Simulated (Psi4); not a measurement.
# C3F6 (hexafluoropropylene): B2PLYP/def2-TZVP (density fitting, density fitting for correlation)

What is the vertical ionisation energy of C3F6 (hexafluoropropylene) at B2PLYP/def2-TZVP (density fitting, density fitting for correlation)? 

The calculation is run with Psi4 1.11.

## 1. The system as given

C3F6 has 9 atoms, charge 0, and is taken as a singlet. SMILES: `FC(F)=C(F)C(F)(F)F`. The coordinates come from a PBE0-D4/def2-TZVP relaxation.

Bond lengths: F1–C2 1.301 Å, C2–F3 1.303 Å, C2–C4 1.326 Å, C4–F5 1.331 Å, C4–C6 1.496 Å, C6–F7 1.336 Å, C6–F8 1.336 Å, C6–F9 1.328 Å. Some angles: F1–C2–F3 112.0°, F1–C2–C4 125.6°, F3–C2–C4 122.4°, C2–C4–F5 119.2°, C2–C4–C6 127.4°, F5–C4–C6 113.4°, C4–C6–F7 110.5°, C4–C6–F8 110.5°, C4–C6–F9 111.9°, F7–C6–F8 107.1°.

## 2. The energy at B2PLYP/def2-TZVP (density fitting, density fitting for correlation)

calc.inp

```
memory 2.2 GB

molecule mol {
  F      3.82389861    -0.51236144     1.12108002
  C      2.47888604    -0.15089463    -0.90412057
  F      3.87051815    -0.06659395    -2.93444232
  C     -0.01311470     0.10958522    -0.97313337
  F     -1.14727163     0.47037173    -3.18885614
  C     -1.80614354     0.04860376     1.21178688
  F     -3.49644686    -1.80308218     0.91710299
  F     -3.09486117     2.21430548     1.35827845
  F     -0.61548380    -0.30993398     3.39228516
  units au
  symmetry c1
}

set reference rks
set puream true
set e_convergence 1e-09
set d_convergence 1e-08
set scf_type df
set dft_radial_points 99
set dft_spherical_points 590
set num_frozen_docc 9

energy_value, wavefunction = energy("b2plyp/def2-TZVP", return_wfn=True)
print_variables()
```

Run with:

```
$ psi4 -i calc.inp -o calc.out -n 1
```

calc.out:

```text
[...]
  Running in c1 symmetry.
[...]
  Nuclear repulsion =  512.614790003591224
[...]
  Multiplicity = 1
[...]
  Nalpha       = 36
  Nbeta        = 36
[...]
    Number of basis functions: 279
[...]
   @DF-RKS iter   1:  -712.49677430392558   -2.44005e-01   2.20840e-03 DIIS/ADIIS
[...]
   @DF-RKS iter  12:  -712.61590655620250   -4.32010e-12   4.32206e-09 DIIS
[...]
    Orbital Energies [Eh]
    ---------------------
    Doubly Occupied:
       1A    -25.444291     2A    -25.442090     3A    -25.421514
       4A    -25.414523     5A    -25.413905     6A    -25.413891
       7A    -10.913407     8A    -10.845233     9A    -10.755419
      10A     -1.519586    11A     -1.512052    12A     -1.451980
      13A     -1.440549    14A     -1.425734    15A     -1.419404
      16A     -0.972236    17A     -0.864694    18A     -0.788890
      19A     -0.747557    20A     -0.731719    21A     -0.719045
      22A     -0.709139    23A     -0.678683    24A     -0.674894
      25A     -0.611112    26A     -0.597122    27A     -0.595058
      28A     -0.592166    29A     -0.587332    30A     -0.581862
      31A     -0.572755    32A     -0.551436    33A     -0.549531
      34A     -0.534029    35A     -0.496231    36A     -0.353177
[...]
  @DF-RKS Final Energy:  -712.61590655620250
   => Energetics <=
    Nuclear Repulsion Energy =            512.6147900035912244
    One-Electron Energy =               -2008.5489544878662400
    Two-Electron Energy =                 821.1978830819163022
    DFT Exchange-Correlation Energy =     -37.8796251538437758
    Empirical Dispersion Energy =           0.0000000000000000
    VV10 Nonlocal Energy =                  0.0000000000000000
    Total Energy =                       -712.6159065562025035
[...]
 Multipole Moments:
 ------------------------------------------------------------------------------------
     Multipole            Electronic (a.u.)      Nuclear  (a.u.)        Total (a.u.)
 ------------------------------------------------------------------------------------
 L = 1.  Multiply by 2.5417464519 to convert [e a0] to [Debye]
 Dipole X            :          0.1975663            0.2371042            0.4346705
 Dipole Y            :         -0.0402282            0.0026219           -0.0376062
 Dipole Z            :          0.1819732           -0.2391986           -0.0572254
 Magnitude           :                                                    0.4400312
[...]
```

Wall time 62 s (1 thread of AMD EPYC 7R43 (Zen 3), shared host); peak memory 1.5 GiB.

## 3. The doublet cation at the same level

input.dat

```
memory 2.2 GB

molecule {
  1 2
  F
  C 1 R2
  F 2 R3 1 A3
  C 2 R4 1 A4 3 D4
  F 4 R5 2 A5 1 D5
  C 4 R6 2 A6 1 D6
  F 6 R7 4 A7 2 D7
  F 6 R8 7 A8 4 D8
  F 6 R9 8 A9 7 D9

  R2 = 1.300652
  R3 = 1.303319
  A3 = 112.02881
  R4 = 1.326397
  A4 = 125.59299
  D4 = 179.99741
  R5 = 1.330952
  A5 = 119.17521
  D5 = -179.98819
  R6 = 1.496042
  A6 = 127.37511
  D6 = -0.00305
  R7 = 1.335866
  A7 = 110.5039
  D7 = -120.70424
  R8 = 1.335847
  A8 = 107.11166
  D8 = 120.41401
  R9 = 1.328308
  A9 = 108.31767
  D9 = -116.63255
  symmetry c1
}

set basis def2-TZVP
set reference uks
set puream true
set e_convergence 1e-09
set d_convergence 1e-08
set scf_type df
set dft_radial_points 99
set dft_spherical_points 590
set num_frozen_docc 9
set maxiter 100

e_tot, wfn = energy('b2plyp', return_wfn=True)
```

Run with:

```
$ psi4 -n 1 input.dat output.dat
```

output.dat:

```text
[...]
  Running in c1 symmetry.
[...]
  Nuclear repulsion =  512.614799859789173
[...]
  Multiplicity = 2
[...]
  Nalpha       = 36
  Nbeta        = 35
[...]
    Number of basis functions: 279
[...]
   @DF-UKS iter   1:  -712.09834697615440    1.54423e-01   2.18703e-03 DIIS/ADIIS
[...]
   @DF-UKS iter  14:  -712.22238496565535   -9.12905e-11   9.43688e-09 DIIS
[...]
   @S^2 Observed:                7.537126498E-01
[...]
    Orbital Energies [Eh]
    ---------------------
    Alpha Occupied:
       1A    -25.727837     2A    -25.723822     3A    -25.711869
       4A    -25.621738     5A    -25.614641     6A    -25.614618
       7A    -11.181270     8A    -11.136420     9A    -11.097879
      10A     -1.789816    11A     -1.735533    12A     -1.723126
      13A     -1.712512    14A     -1.624957    15A     -1.617037
      16A     -1.296342    17A     -1.119222    18A     -1.046438
      19A     -1.000268    20A     -0.985867    21A     -0.967986
      22A     -0.941130    23A     -0.917979    24A     -0.913012
      25A     -0.889866    26A     -0.865816    27A     -0.862594
      28A     -0.841728    29A     -0.833413    30A     -0.788785
      31A     -0.787902    32A     -0.749198    33A     -0.748655
      34A     -0.734625    35A     -0.727589    36A     -0.678561
[...]
  @DF-UKS Final Energy:  -712.22238496565535
   => Energetics <=
    Nuclear Repulsion Energy =            512.6147998597891728
    One-Electron Energy =               -1990.8986159221913113
    Two-Electron Energy =                 803.7299093075564542
    DFT Exchange-Correlation Energy =     -37.6684782108096599
    Empirical Dispersion Energy =           0.0000000000000000
    VV10 Nonlocal Energy =                  0.0000000000000000
    Total Energy =                       -712.2223849656553512
  UHF NO Occupations:
  HONO-2 :   34  A 1.9995228
  HONO-1 :   35  A 1.9993923
[...]
 Multipole Moments:
 ------------------------------------------------------------------------------------
     Multipole            Electronic (a.u.)      Nuclear  (a.u.)        Total (a.u.)
 ------------------------------------------------------------------------------------
 L = 1.  Multiply by 2.5417464519 to convert [e a0] to [Debye]
 Dipole X            :         -0.0001293           -0.0001128           -0.0002421
 Dipole Y            :         -1.2610312           -0.3299307           -1.5909620
 Dipole Z            :         -0.0839606            0.0677272           -0.0162334
 Magnitude           :                                                    1.5910448
[...]
```

Run time: 2 min. Hardware: 1 thread of AMD EPYC 7R43 (Zen 3), shared host; peak memory 1.5 GiB.

## 4. Summary of results

At B2PLYP/def2-TZVP (density fitting, density fitting for correlation), 9 core orbitals frozen:

| quantity | value |
| --- | --- |
| singlet C3F6: total energy | -713.23662 Eh |
| singlet C3F6: HOMO energy (SCF part's orbitals) | -9.61 eV |
| singlet C3F6: LUMO energy (SCF part's orbitals) | 1.05 eV |
| singlet C3F6: HOMO–LUMO gap (SCF part's orbitals) | 10.66 eV |
| doublet cation: total energy | -712.83886 Eh |
| doublet cation: HOMO energy (SCF part's orbitals) (highest over α and β) | -18.46 eV |
| doublet cation: LUMO energy (SCF part's orbitals) (lowest over α and β) | -11.81 eV |
| doublet cation: ⟨S²⟩ | 0.754 |
| vertical ionisation energy (to the doublet cation) | 10.823 eV |

What this shows: The vertical ionisation energy comes to 10.82 eV (1044 kJ/mol). The negative HOMO energy of the first species, 9.61 eV, lies 1.21 eV below that difference.
